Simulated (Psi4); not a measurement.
# M06-L/cc-pVTZ (sweep point 6) run of BeF2 (SMILES [F][Be][F])

What is the vertical ionisation energy of BeF2 at M06-L/cc-pVTZ (sweep point 6)? 

The results are computed with Psi4 1.11.

4 further runs of the same task are left out: 4 set aside as unsound or not needed.

## (1) The system as given

The species is BeF2 (3 atoms), meant as a singlet with charge 0. As SMILES, `[F][Be][F]`. The shape comes from GFN2-xTB, which is rough for such elements, and wasn't checked as a minimum.

Bond lengths: Be1–F2 1.369 Å, Be1–F3 1.369 Å. Angles: F2–Be1–F3 179.6°.

## (2) A single-point energy at M06-L/cc-pVTZ (sweep point 6)

File bef2.dat:

```
memory 1.6 GB

molecule system {
  0 1
  Be    -0.002860    -0.001640    -0.000220
  F     -0.015000    -0.019520     1.368760
  F      0.017860     0.021150    -1.368540
  symmetry c1
}

set {
  basis cc-pVTZ
  puream true
  scf_type pk
  dft_radial_points 99
  dft_spherical_points 590
  d_convergence 1e-08
  e_convergence 1e-08
}

e, wfn = energy("m06-l", return_wfn=True)
print_variables()
```

Started as:

```console
$ psi4 bef2.dat bef2.out -n 1
```

bef2.out:

```text
[...]
  Running in c1 symmetry.
[...]
  Nuclear repulsion =   43.489081223985380
[...]
  Multiplicity = 1
[...]
  Nalpha       = 11
  Nbeta        = 11
[...]
    Number of basis functions: 90
[...]
   @RKS iter   1:  -214.47480581012610   -5.88073e-01   8.36229e-03 DIIS/ADIIS
[...]
   @RKS iter  10:  -214.64161612271965   -1.76215e-12   2.74908e-09 DIIS
[...]
    Orbital Energies [Eh]
    ---------------------
    Doubly Occupied:
       1A    -24.480799     2A    -24.480715     3A     -3.970614
       4A     -1.149348     5A     -1.140308     6A     -0.431656
       7A     -0.418378     8A     -0.387843     9A     -0.387842
      10A     -0.366113    11A     -0.366112
[...]
  @RKS Final Energy:  -214.64161612271965
   => Energetics <=
    Nuclear Repulsion Energy =             43.4890812239853801
    One-Electron Energy =                -385.6896529699509983
    Two-Electron Energy =                 151.4875933498724407
    DFT Exchange-Correlation Energy =     -23.9286377266265013
    Empirical Dispersion Energy =           0.0000000000000000
    VV10 Nonlocal Energy =                  0.0000000000000000
    Total Energy =                       -214.6416161227196540
[...]
 Multipole Moments:
 ------------------------------------------------------------------------------------
     Multipole            Electronic (a.u.)      Nuclear  (a.u.)        Total (a.u.)
 ------------------------------------------------------------------------------------
 L = 1.  Multiply by 2.5417464519 to convert [e a0] to [Debye]
 Dipole X            :          0.0123926           -0.0020331            0.0103595
 Dipole Y            :         -0.0010730            0.0001357           -0.0009373
 Dipole Z            :          0.0000000            0.0000000            0.0000000
 Magnitude           :                                                    0.0104018
[...]
```

Wall time 25 s (1 thread of Intel Xeon at 2.70GHz, shared host); peak memory 0.89 GiB.

## (3) The doublet cation

File input.dat:

```
memory 1600 mb

molecule {
  1 2
  Be    -0.002860    -0.001640    -0.000220
  F     -0.015000    -0.019520     1.368760
  F      0.017860     0.021150    -1.368540
  symmetry c1
}

set reference uks
set puream true
set scf_type pk
set dft_radial_points 99
set dft_spherical_points 590
set d_convergence 1e-08
set e_convergence 1e-08
set maxiter 150

result, w = energy('m06-l/cc-pVTZ', return_wfn=True)
print_variables()
```

Started as:

```console
$ psi4 input.dat output.dat -n 1
```

output.dat:

```text
[...]
  Running in c1 symmetry.
[...]
  Nuclear repulsion =   43.489081223985380
[...]
  Multiplicity = 2
[...]
  Nalpha       = 11
  Nbeta        = 10
[...]
    Number of basis functions: 90
[...]
   @UKS iter   1:  -214.08927796061886   -2.02546e-01   3.61714e-03 ADIIS/DIIS
[...]
   @UKS iter  14:  -214.11859443649826   -1.86986e-10   8.22145e-09 DIIS
[...]
   @S^2 Observed:                7.590632498E-01
[...]
    Orbital Energies [Eh]
    ---------------------
    Alpha Occupied:
       1A    -24.890851     2A    -24.890685     3A     -4.327099
       4A     -1.545395     5A     -1.535597     6A     -0.804411
       7A     -0.792989     8A     -0.785424     9A     -0.780469
      10A     -0.751615    11A     -0.736822
    Alpha Virtual:
      12A     -0.258537    13A     -0.215253    14A     -0.207894
      15A     -0.113974    16A     -0.059001    17A     -0.056911
      18A     -0.027406    19A      0.079580    20A      0.079787
      21A      0.146520    22A      0.196644    23A      0.206190
      24A      0.302628    25A      0.419262    26A      0.506972
[...]
  @UKS Final Energy:  -214.11859443649826
   => Energetics <=
    Nuclear Repulsion Energy =             43.4890812239853801
    One-Electron Energy =                -377.4289479411792172
    Two-Electron Energy =                 143.3488718105212456
    DFT Exchange-Correlation Energy =     -23.5275995298256895
    Empirical Dispersion Energy =           0.0000000000000000
    VV10 Nonlocal Energy =                  0.0000000000000000
    Total Energy =                       -214.1185944364982561
[...]
 Multipole Moments:
 ------------------------------------------------------------------------------------
     Multipole            Electronic (a.u.)      Nuclear  (a.u.)        Total (a.u.)
 ------------------------------------------------------------------------------------
 L = 1.  Multiply by 2.5417464519 to convert [e a0] to [Debye]
 Dipole X            :          0.0133759           -0.0020331            0.0113428
 Dipole Y            :          0.0003034            0.0001357            0.0004391
 Dipole Z            :          0.0000000            0.0000000            0.0000000
 Magnitude           :                                                    0.0113513
[...]
```

Run time: 50 s. Hardware: 1 thread of Intel Xeon at 2.70GHz, shared host; peak memory 0.89 GiB.

## (4) Results

Level: M06-L/cc-pVTZ (sweep point 6).

```
                                          quantity          value
                        singlet BeF2: total energy  -214.64162 Eh
                       singlet BeF2: dipole moment         0.03 D
                         singlet BeF2: HOMO energy       -9.96 eV
                         singlet BeF2: LUMO energy       -0.51 eV
                       singlet BeF2: HOMO–LUMO gap        9.45 eV
                      doublet cation: total energy  -214.11859 Eh
doublet cation: HOMO energy (highest over α and β)      -19.08 eV
 doublet cation: LUMO energy (lowest over α and β)      -18.50 eV
                              doublet cation: ⟨S²⟩          0.759
vertical ionisation energy (to the doublet cation)      14.232 eV
```

What this shows: Removing an electron at fixed nuclei costs 14.23 eV (328 kcal/mol). −ε(HOMO) before ionisation, 9.96 eV, is 4.27 eV below this ionisation energy.
